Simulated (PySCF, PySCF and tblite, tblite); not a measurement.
# C₅H₉NS: a path driven as rotation about a bond, and NMR exchange

Aim: the barrier and rate of rotation about a bond in C₅H₉NS (`CN(C)/C=C/C=S`), and what it does to NMR lines.

Computed with tblite 0.8.0 (tight binding) and PySCF 2.14.0 (DFT, with response routines of our own); each step states its level. Atoms count from 0 throughout.

## 1. The starting structure

16 atoms, charge 0, multiplicity 1; geometry from: force field or distance geometry start.

Bonds of the start (Å): C0–H7 1.09, C0–H8 1.10, C0–H9 1.09, C0–N1 1.46, C2–H10 1.11, C2–H11 1.09, C2–H12 1.10, C3–C4 1.33, C3–H13 1.10, C4–C5 1.48, C4–H14 1.10, C5–H15 1.11, C5–S6 1.68, N1–C2 1.45, N1–C3 1.40.

## 2. GFN2-xTB relaxation, start minimum

The job: settings as JSON, then the geometry in Å.

```
{"job": {"xc": "GFN2-xTB", "basis": "xTB", "kind": "relax"}, "charge": 0, "multiplicity": 1}
C     -1.771800    -1.212000     0.040200
N     -0.833900    -0.090700     0.088000
C     -1.341100     1.173200    -0.400000
C      0.532800    -0.341100     0.213100
C      1.558100     0.506100     0.136600
C      2.988400     0.135300     0.282000
S      3.661200    -1.376100     0.544500
H     -1.846700    -1.586800    -0.978100
H     -2.771600    -0.896000     0.369500
H     -1.475700    -2.029700     0.703900
H     -2.440000     1.240500    -0.283700
H     -1.122500     1.286600    -1.466000
H     -0.923500     2.021200     0.156200
H      0.730700    -1.401100     0.428000
H      1.385800     1.568700    -0.064000
H      3.662300     1.010700     0.218500
```

On the command line:

```
$ OMP_NUM_THREADS=1 python ens_run.py task.json out
```

One launch serves the whole session.

The log of the run:

```text
step      E/eV     max force
  0    -582.74472    2.831
  1    -582.87097    1.582
  2    -582.92340    0.715
  3    -582.96169    0.609
  4    -582.97673    0.473
  5    -582.99403    0.447
  6    -583.00822    0.471
  7    -583.02220    0.415
  8    -583.03112    0.314
  9    -583.03780    0.204
 10    -583.04264    0.174
 11    -583.04683    0.179
 12    -583.05027    0.178
 13    -583.05317    0.150
 14    -583.05561    0.171
 15    -583.05751    0.126
 16    -583.05888    0.082
 17    -583.05983    0.071
 18    -583.06048    0.076
 19    -583.06104    0.064
 20    -583.06162    0.066
 21    -583.06219    0.065
 22    -583.06264    0.047
 23    -583.06298    0.040
 24    -583.06328    0.043
 25    -583.06361    0.042
 26    -583.06396    0.047
 27    -583.06435    0.063
 28    -583.06488    0.069
 29    -583.06566    0.078
 30    -583.06666    0.086
 31    -583.06773    0.083
 32    -583.06873    0.097
 33    -583.06971    0.092
 34    -583.07068    0.069
 35    -583.07136    0.059
 36    -583.07170    0.044
 37    -583.07197    0.041
 38    -583.07236    0.061
 39    -583.07296    0.078
 40    -583.07369    0.085
 41    -583.07432    0.082
 42    -583.07483    0.052
 43    -583.07524    0.064
 44    -583.07560    0.064
 45    -583.07590    0.046
 46    -583.07613    0.031
 47    -583.07632    0.038
 48    -583.07661    0.055
 49    -583.07697    0.059
 50    -583.07731    0.049
 51    -583.07764    0.052
 52    -583.07805    0.054
 53    -583.07858    0.069
 54    -583.07914    0.065
 55    -583.07953    0.044
 56    -583.07975    0.034
 57    -583.07988    0.027
 58    -583.07997    0.023
 59    -583.08002    0.036
 60    -583.08009    0.021
 61    -583.08016    0.017
 62    -583.08022    0.018
 63    -583.08026    0.018
 64    -583.08032    0.021
 65    -583.08041    0.028
 66    -583.08052    0.027
 67    -583.08062    0.019
 68    -583.08067    0.022
 69    -583.08071    0.021
 70    -583.08075    0.018
 71    -583.08079    0.017
 72    -583.08082    0.014
 73    -583.08084    0.011
 74    -583.08086    0.012
 75    -583.08089    0.012
 76    -583.08091    0.012
 77    -583.08093    0.011
 78    -583.08094    0.009
 79    -583.08096    0.012
 80    -583.08100    0.017
 81    -583.08106    0.018
 82    -583.08113    0.024
 83    -583.08121    0.024
 84    -583.08128    0.019
 85    -583.08136    0.021
 86    -583.08141    0.017
 87    -583.08145    0.013
 88    -583.08147    0.011
 89    -583.08148    0.011
 90    -583.08149    0.010
 91    -583.08150    0.005
 92    -583.08150    0.004
 93    -583.08151    0.004
 94    -583.08151    0.004
 95    -583.08151    0.003
 96    -583.08151    0.003
 97    -583.08152    0.003
 98    -583.08152    0.002
 99    -583.08152    0.002
```

The energy fell by 0.337 eV, and the atoms moved 0.23 Å (root mean square).

## 3. Relaxed scan, rotation

The job: settings as JSON, then the geometry in Å.

```
{"job": {"xc": "GFN2-xTB", "basis": "xTB", "coordinate": [["t", [1, 3, 4, 5], 0.25], ["t", [1, 3, 4, 14], 0.25], ["t", [13, 3, 4, 5], 0.25], ["t", [13, 3, 4, 14], 0.25]], "kind": "drive"}, "charge": 0, "multiplicity": 1}
C     -1.742089    -1.214993     0.026317
N     -0.788909    -0.137780    -0.013877
C     -1.287154     1.153178    -0.420357
C      0.514526    -0.353032     0.183978
C      1.534371     0.547052     0.065259
C      2.865266     0.180517     0.335639
S      3.380913    -1.303550     0.824912
H     -2.185959    -1.374375    -0.961027
H     -2.544162    -0.984997     0.732559
H     -1.252979    -2.133865     0.340359
H     -2.366505     1.181464    -0.285369
H     -1.058856     1.354675    -1.471438
H     -0.838941     1.937772     0.189573
H      0.786328    -1.357268     0.484921
H      1.355356     1.564619    -0.248207
H      3.621196     0.949527     0.205347
```

The log of the run:

```text
point  coordinate     E/eV
  0    102.600     -583.02376
  1    116.900     -582.88815
  2    131.100     -582.66005
  3    145.600     -582.34017
  4    164.000     -582.73081
  5    178.100     -582.75075
  6    191.900     -582.62662
  7    205.800     -582.38288
  8    219.800     -582.02264
  9    233.700     -581.54831
 10    247.900     -580.96747
 11    267.500     -582.76726
```

The highest point is number 10, 47.4 kcal/mol above the first.

## 4. Nudged elastic band, leg 1

Changed since step 3:

```diff
@@ -1,2 +1,2 @@
-{"job": {"xc": "GFN2-xTB", "basis": "xTB", "coordinate": [["t", [1, 3, 4, 5], 0.25], ["t", [1, 3, 4, 14], 0.25], ["t", [13, 3, 4, 5], 0.25], ["t", [13, 3, 4, 14], 0.25]], "kind": "drive"}, "charge": 0, "multiplicity": 1}
+{"job": {"xc": "GFN2-xTB", "basis": "xTB", "kind": "neb"}, "charge": 0, "multiplicity": 1}
 C     -1.742089    -1.214993     0.026317
```

The log of the run:

```text
image   E - E0 / eV
  0       0.0000
  1       0.0172
  2       0.1667
  3       0.7564
  4       0.4519
  5       0.3549
  6       0.3122
```

The run did not converge, so its numbers are no properties of the molecule.

## 5. Saddle search, leg 1

The job: settings as JSON, then the geometry in Å.

```
{"job": {"xc": "GFN2-xTB", "basis": "xTB", "kind": "saddle"}, "charge": 0, "multiplicity": 1}
C     -1.785805    -1.168541     0.185605
N     -0.730577    -0.212187    -0.016704
C     -1.082795     1.012485    -0.685900
C      0.460104    -0.342779     0.548633
C      1.485975     0.610642     0.487736
C      2.744484     0.260311     0.032054
S      3.103870    -1.212668    -0.650067
H     -2.300690    -1.344263    -0.759710
H     -2.518625    -0.809806     0.914592
H     -1.370214    -2.109736     0.538717
H     -1.838834     0.811184    -1.442700
H     -0.188557     1.418677    -1.159861
H     -1.476847     1.758015     0.010633
H      0.641374    -1.282582     1.058160
H      1.320928     1.608097     0.871808
H      3.536209     1.003152     0.067004
```

The log of the run:

```text
step      E/eV     max force
  0    -582.34017   0.7231
  1    -582.45744   0.5938
  2    -582.54373   0.4817
  3    -582.60957   0.3983
  4    -582.63677   0.4235
  5    -582.61663   0.6057
  6    -582.66535   0.4199
  7    -582.69281   0.3724
  8    -582.70405   0.2841
  9    -582.68359   0.2377
 10    -582.69374   0.3928
 11    -582.69857   0.1961
 12    -582.70869   0.1965
 13    -582.70801   0.2027
 14    -582.70289   0.2092
 15    -582.70057   0.2073
 16    -582.70516   0.2071
 17    -582.69416   0.2084
 18    -582.70850   0.2584
 19    -582.69804   0.3445
 20    -582.69014   0.2076
 21    -582.67433   0.2155
 22    -582.64687   0.2291
 23    -582.65344   0.2190
 24    -582.63618   0.2370
 25    -582.62295   0.2314
 26    -582.60279   0.2408
 27    -582.60822   0.3566
 28    -582.59849   0.3574
 29    -582.60471   0.3375
 30    -582.59380   0.2491
 31    -582.61116   0.2236
 32    -582.66162   0.2618
 33    -582.68690   0.2541
 34    -582.73222   0.4103
 35    -582.77205   0.3571
 36    -582.79376   0.2320
 37    -582.79711   0.2721
 38    -582.81243   0.2780
 39    -582.83791   0.3255
 40    -582.83205   0.4062
 41    -582.84517   0.1993
 42    -582.83727   0.2396
 43    -582.81401   0.2500
 44    -582.81687   0.1885
 45    -582.81397   0.3016
 46    -582.80000   0.1787
 47    -582.80580   0.1775
 48    -582.78859   0.3050
 49    -582.81615   0.1769
 50    -582.82290   0.1743
 51    -582.84869   0.1644
 52    -582.87797   0.2292
 53    -582.91105   0.3254
 54    -582.94139   0.2761
 55    -582.96614   0.4123
 56    -582.98727   0.2529
 57    -583.00674   0.3286
 58    -583.02357   0.3046
 59    -583.03689   0.2869
 60    -583.04805   0.1965
 61    -583.05692   0.1973
 62    -583.06253   0.2976
 63    -583.06712   0.1872
 64    -583.06429   0.6037
 65    -583.06954   0.1099
 66    -583.07187   0.0804
 67    -583.07282   0.0786
 68    -583.07301   0.0147
 69    -583.07302   0.0124
 70    -583.07303   0.0109
lowest wavenumbers (cm-1): -67.6 68.9 110.3 126.3 196.7 258.4
```

The run did not converge, so its numbers are no properties of the molecule.

Point group Cs; 1 imaginary mode, 68i cm⁻¹, carried by H11, H10, H12.

## 6. Saddle search, leg 1

The job: settings as JSON, then the geometry in Å.

```
{"job": {"xc": "GFN2-xTB", "basis": "xTB", "kind": "saddle"}, "charge": 0, "multiplicity": 1}
C     -1.709637    -1.171159     0.233422
N     -0.725695    -0.123160     0.148686
C     -1.061860     1.000747    -0.692102
C      0.518841    -0.301642     0.560877
C      1.517204     0.728636     0.590945
C      2.659113     0.288543     0.008216
S      2.422781    -1.151612    -0.869707
H     -2.018558    -1.473627    -0.769988
H     -2.592377    -0.831641     0.780876
H     -1.288768    -2.035731     0.741628
H     -1.600830     0.647163    -1.572981
H     -0.140790     1.484731    -1.014812
H     -1.685952     1.729149    -0.170228
H      0.750824    -1.266731     0.990349
H      1.335394     1.698853     1.026022
H      3.620312     0.777480     0.008795
```

The log of the run:

```text
step      E/eV     max force
  0    -582.32516   0.1677
  1    -582.34953   0.1592
  2    -582.35218   0.1962
  3    -582.35248   0.1372
  4    -582.34959   0.2720
  5    -582.35415   0.0532
  6    -582.35505   0.0237
  7    -582.35402   0.1672
  8    -582.35531   0.0166
  9    -582.35538   0.0156
 10    -582.35540   0.0024
lowest wavenumbers (cm-1): -273.0 105.6 113.0 122.4 197.2 207.4
```

Point group C1; 1 imaginary mode, 273i cm⁻¹, carried by S6, C3. Steps downhill from it reached both ends.

## 7. Nudged elastic band, leg 2

The job: settings as JSON, then the geometry in Å.

```
{"job": {"xc": "GFN2-xTB", "basis": "xTB", "kind": "neb"}, "charge": 0, "multiplicity": 1}
C     -1.637956    -1.153420     0.174931
N     -0.745321    -0.028492     0.357638
C     -0.962327     1.026109    -0.612044
C      0.576969    -0.378250     0.569224
C      1.622135     0.685330     0.705045
C      2.460103     0.336145    -0.268082
S      1.618197    -1.039113    -0.963839
H     -1.418890    -1.694662    -0.754873
H     -2.663912    -0.791653     0.143632
H     -1.531036    -1.840617     1.012788
H     -0.757643     0.684908    -1.634361
H     -0.305324     1.862983    -0.384478
H     -1.997166     1.357694    -0.547646
H      0.661506    -1.172095     1.312090
H      1.658693     1.467864     1.440297
H      3.406610     0.710268    -0.607460
```

The log of the run:

```text
image   E - E0 / eV
  0       0.0000
  1       0.0947
  2       0.6682
  3       0.1242
  4      -0.0597
  5      -0.0963
  6      -0.1040
```

The highest point is number 2, 15.4 kcal/mol above the first.

## 8. Saddle search, leg 2

The job: settings as JSON, then the geometry in Å.

```
{"job": {"xc": "GFN2-xTB", "basis": "xTB", "kind": "saddle"}, "charge": 0, "multiplicity": 1}
C     -1.652348    -1.150222     0.207586
N     -0.722764    -0.056439     0.337710
C     -0.855927     0.965861    -0.659746
C      0.462080    -0.291609     0.882604
C      1.621129     0.564376     0.773988
C      2.240127     0.431100    -0.419242
S      1.630456    -0.842327    -1.382910
H     -1.375500    -1.748382    -0.668560
H     -2.662898    -0.768950     0.074943
H     -1.615851    -1.787169     1.089041
H     -0.450394     0.596548    -1.613026
H     -0.277908     1.840285    -0.364271
H     -1.903446     1.233407    -0.780272
H      0.456753    -1.065202     1.647422
H      2.006785     1.089320     1.636136
H      3.099708     0.989402    -0.761403
```

The log of the run:

```text
step      E/eV     max force
  0    -582.10111   0.0661
  1    -582.11210   0.0711
  2    -582.11696   0.1302
  3    -582.11503   0.0297
  4    -582.11740   0.0532
  5    -582.11887   0.0745
  6    -582.11981   0.0381
  7    -582.11996   0.0157
  8    -582.12000   0.0059
  9    -582.12000   0.0000
lowest wavenumbers (cm-1): -468.4 92.9 150.1 192.1 208.3 235.2
```

Point group C1; 1 imaginary mode, 468i cm⁻¹, carried by C3, H13, S6, H14. Steps downhill from it reached both ends.

## 9. Shieldings, start: PBE0/pcSseg-1

The job: settings as JSON, then the geometry in Å.

```
{"job": {"kind": "nmr", "xc": "PBE0", "basis": "pcSseg-1", "pop": false}, "charge": 0, "multiplicity": 1}
C     -1.742089    -1.214993     0.026317
N     -0.788909    -0.137780    -0.013877
C     -1.287154     1.153178    -0.420357
C      0.514526    -0.353032     0.183978
C      1.534371     0.547052     0.065259
C      2.865266     0.180517     0.335639
S      3.380913    -1.303550     0.824912
H     -2.185959    -1.374375    -0.961027
H     -2.544162    -0.984997     0.732559
H     -1.252979    -2.133865     0.340359
H     -2.366505     1.181464    -0.285369
H     -1.058856     1.354675    -1.471438
H     -0.838941     1.937772     0.189573
H      0.786328    -1.357268     0.484921
H      1.355356     1.564619    -0.248207
H      3.621196     0.949527     0.205347
```

The log of the run:

```text
coarse grid: 13696 points
cycle   1  E = -648.2538433784  dE =  9.605e-01  |g| = 4.315e-01  |ddm| = 3.639e+00
cycle   2  E = -648.1156904077  dE =  1.382e-01  |g| = 8.340e-01  |ddm| = 1.881e+00
cycle   3  E = -648.3210694378  dE = -2.054e-01  |g| = 1.226e-01  |ddm| = 1.219e+00
cycle   4  E = -648.3243742436  dE = -3.305e-03  |g| = 5.250e-02  |ddm| = 1.771e-01
cycle   5  E = -648.3250767536  dE = -7.025e-04  |g| = 2.460e-02  |ddm| = 1.038e-01
cycle   6  E = -648.3252319947  dE = -1.552e-04  |g| = 5.413e-03  |ddm| = 3.496e-02
cycle   7  E = -648.3252388249  dE = -6.830e-06  |g| = 2.078e-03  |ddm| = 7.256e-03
final grid: 127128 points
cycle   8  E = -648.3676478918  dE = -2.896e-05  |g| = 1.043e-02  |ddm| = 3.825e-02
cycle   9  E = -648.3675829628  dE =  6.493e-05  |g| = 1.763e-02  |ddm| = 3.410e-02
cycle  10  E = -648.3676774154  dE = -9.445e-05  |g| = 2.442e-03  |ddm| = 2.631e-02
cycle  11  E = -648.3676789821  dE = -1.567e-06  |g| = 2.659e-04  |ddm| = 2.866e-03
cycle  12  E = -648.3676789994  dE = -1.725e-08  |g| = 1.228e-04  |ddm| = 5.178e-04
cycle  13  E = -648.3676790030  dE = -3.637e-09  |g| = 4.251e-05  |ddm| = 1.357e-04
cycle  14  E = -648.3676790035  dE = -4.720e-10  |g| = 1.348e-05  |ddm| = 7.479e-05
converged SCF energy = -648.3676790035

GIAO shielding tensors (ppm)
atom      isotropic    diamagn.    paramagn.     s11        s22        s33       span
  0 C      140.184     245.268    -105.084    106.792    128.230    185.531     78.739
  1 N      153.209     331.634    -178.425     66.747    196.269    196.611    129.864
  2 C      149.343     247.462     -98.119    128.840    133.366    185.822     56.982
  3 C       33.130     256.014    -222.884    -53.921     26.013    127.297    181.218
  4 C       74.330     257.562    -183.231    -11.796     76.560    158.226    170.021
  5 C      -38.070     251.275    -289.345   -194.837    -69.302    149.930    344.767
  6 S      -93.736    1056.272   -1150.008   -948.361   -144.151    811.305   1759.666
  7 H       28.419      29.079      -0.660     24.515     26.068     34.673     10.157
  8 H       28.490      29.110      -0.620     24.515     26.292     34.662     10.148
  9 H       28.440      29.704      -1.263     24.206     27.453     33.662      9.456
 10 H       29.108      30.054      -0.946     24.487     28.239     34.596     10.108
 11 H       28.848      30.450      -1.602     25.306     26.080     35.157      9.851
 12 H       28.644      31.062      -2.419     24.696     27.048     34.188      9.492
 13 H       23.300      31.567      -8.267     17.927     23.515     28.459     10.531
 14 H       25.730      34.407      -8.677     22.698     24.182     30.310      7.613
 15 H       21.463      27.387      -5.924     17.424     19.873     27.091      9.667
```

Run time: 22 s. Hardware: 1 thread of Intel Xeon Platinum 8375C at 2.90GHz, shared host; peak memory 0.77 GiB.

Key values: HOMO -5.53 eV, LUMO -1.64 eV; dipole 7.10 D.

## 10. Shieldings, saddle of leg 2: PBE0/pcSseg-1

The job: settings as JSON, then the geometry in Å.

```
{"job": {"kind": "nmr", "xc": "PBE0", "basis": "pcSseg-1", "pop": false}, "charge": 0, "multiplicity": 1}
C     -1.718278    -1.121395     0.277096
N     -0.700360    -0.101875     0.281443
C     -0.832946     0.903228    -0.731618
C      0.490455    -0.351339     0.802413
C      1.625415     0.553928     0.783897
C      2.297775     0.510610    -0.380984
S      1.741854    -0.719195    -1.435167
H     -1.663939    -1.703142    -0.647994
H     -2.701429    -0.655782     0.344535
H     -1.582671    -1.794693     1.120979
H     -0.373560     0.530897    -1.660924
H     -0.289445     1.798736    -0.432607
H     -1.881495     1.135851    -0.897724
H      0.493670    -1.151272     1.540265
H      1.943990     1.051183     1.689085
H      3.150965     1.114259    -0.652697
```

The log of the run:

```text
coarse grid: 13696 points
cycle   1  E = -648.2060780933  dE =  1.007e+00  |g| = 4.643e-01  |ddm| = 3.594e+00
cycle   2  E = -647.7940642854  dE =  4.120e-01  |g| = 1.211e+00  |ddm| = 2.281e+00
cycle   3  E = -648.2703946953  dE = -4.763e-01  |g| = 2.119e-01  |ddm| = 1.766e+00
cycle   4  E = -648.2811799548  dE = -1.079e-02  |g| = 8.546e-02  |ddm| = 3.335e-01
cycle   5  E = -648.2829137018  dE = -1.734e-03  |g| = 3.410e-02  |ddm| = 1.193e-01
cycle   6  E = -648.2831825409  dE = -2.688e-04  |g| = 6.280e-03  |ddm| = 3.522e-02
cycle   7  E = -648.2831919217  dE = -9.381e-06  |g| = 2.237e-03  |ddm| = 8.176e-03
final grid: 127128 points
cycle   8  E = -648.3260076954  dE = -2.148e-05  |g| = 1.261e-02  |ddm| = 4.014e-02
cycle   9  E = -648.3258678702  dE =  1.398e-04  |g| = 2.476e-02  |ddm| = 4.632e-02
cycle  10  E = -648.3260493342  dE = -1.815e-04  |g| = 3.165e-03  |ddm| = 3.647e-02
cycle  11  E = -648.3260521619  dE = -2.828e-06  |g| = 5.405e-04  |ddm| = 3.781e-03
cycle  12  E = -648.3260522367  dE = -7.485e-08  |g| = 1.920e-04  |ddm| = 8.325e-04
cycle  13  E = -648.3260522484  dE = -1.168e-08  |g| = 6.033e-05  |ddm| = 3.043e-04
cycle  14  E = -648.3260522505  dE = -2.059e-09  |g| = 2.273e-05  |ddm| = 1.868e-04
cycle  15  E = -648.3260522508  dE = -2.867e-10  |g| = 1.244e-05  |ddm| = 6.567e-05
converged SCF energy = -648.3260522508

GIAO shielding tensors (ppm)
atom      isotropic    diamagn.    paramagn.     s11        s22        s33       span
  0 C      140.602     246.010    -105.408    110.617    124.101    187.087     76.469
  1 N       82.231     329.595    -247.363    -50.587     99.286    197.995    248.582
  2 C      146.260     249.114    -102.854    103.032    139.290    196.459     93.428
  3 C       12.252     251.605    -239.353    -63.886    -17.620    118.263    182.149
  4 C       68.276     255.981    -187.705    -28.635    105.170    128.294    156.928
  5 C        1.746     257.236    -255.490   -117.775    -36.115    159.128    276.903
  6 S      248.435    1057.627    -809.192   -179.483    156.263    768.525    948.008
  7 H       28.999      28.953       0.046     25.619     26.862     34.516      8.897
  8 H       28.692      28.814      -0.122     24.376     27.037     34.663     10.287
  9 H       28.715      29.269      -0.554     24.736     26.733     34.676      9.940
 10 H       27.756      29.427      -1.672     23.403     27.651     32.213      8.809
 11 H       27.431      30.530      -3.099     23.044     27.073     32.177      9.134
 12 H       29.232      30.461      -1.229     24.285     28.133     35.279     10.994
 13 H       23.948      31.326      -7.379     21.459     22.954     27.430      5.970
 14 H       26.578      31.519      -4.941     24.058     24.259     31.416      7.359
 15 H       23.882      30.392      -6.511     20.716     23.844     27.085      6.368
```

It took 29 s on 1 thread of Intel Xeon Platinum 8375C at 2.90GHz, shared host; peak memory 0.79 GiB.

In short: HOMO -5.13 eV, LUMO -1.54 eV; dipole 5.50 D.

The fields below are evaluated on a grid from the run's orbitals.

Frontier orbitals at PBE0/pcSseg-1, with the share of their density that lies nearest to each atom:

| orbital | energy (eV) | lies on |
| --- | --- | --- |
| HOMO | -5.13 | S6 64 %; C4 20 % |
| LUMO | -1.54 | C3 37 %; N1 17 %; S6 16 % |

ELF in a plane through or near 6 of the atoms.

Values, 10 rows by 14 columns:
```
0.00 0.00 0.00 0.00 0.00 0.00 0.00 0.00 0.00 0.00 0.00 0.00 0.00 0.00
0.00 0.00 0.00 0.00 0.00 0.00 0.00 0.00 0.00 0.00 0.00 0.00 0.00 0.00
0.00 0.00 0.00 0.00 0.00 0.00 0.03 0.08 0.65 0.71 0.00 0.00 0.00 0.00
0.00 0.00 0.01 0.08 0.07 0.01 0.49 0.23 0.96 0.84 0.00 0.00 0.00 0.00
0.00 0.00 0.73 0.91 0.50 0.58 0.04 0.78 0.50 0.18 0.98 0.64 0.00 0.00
0.00 0.00 0.26 0.43 0.73 0.50 0.62 0.63 0.78 0.60 0.99 0.85 0.00 0.00
0.00 0.00 0.00 0.08 0.62 0.63 0.59 0.59 0.10 0.93 0.42 0.02 0.00 0.00
0.00 0.00 0.00 0.05 0.30 0.13 0.77 1.00 0.02 0.99 0.87 0.00 0.00 0.00
0.00 0.00 0.00 0.00 0.00 0.00 0.12 0.56 0.00 0.01 0.00 0.00 0.00 0.00
0.00 0.00 0.00 0.00 0.00 0.00 0.00 0.00 0.00 0.00 0.00 0.00 0.00 0.00
```
The map spans 11.9 Å across and 9.2 Å up, centred on the molecule. Atoms in the plane (x, y in Å): N1 (0.7, -0.1), C2 (0.5, 1.3), C3 (-0.3, -0.9), C4 (-1.7, -0.6), H8 (2.8, 0.0), H13 (0.0, -2.0).

On the surface of density 0.002 e/bohr³ the electrostatic potential runs from -1.81 V near S6 to 1.44 V near H9.

[end of part 1 of 2]
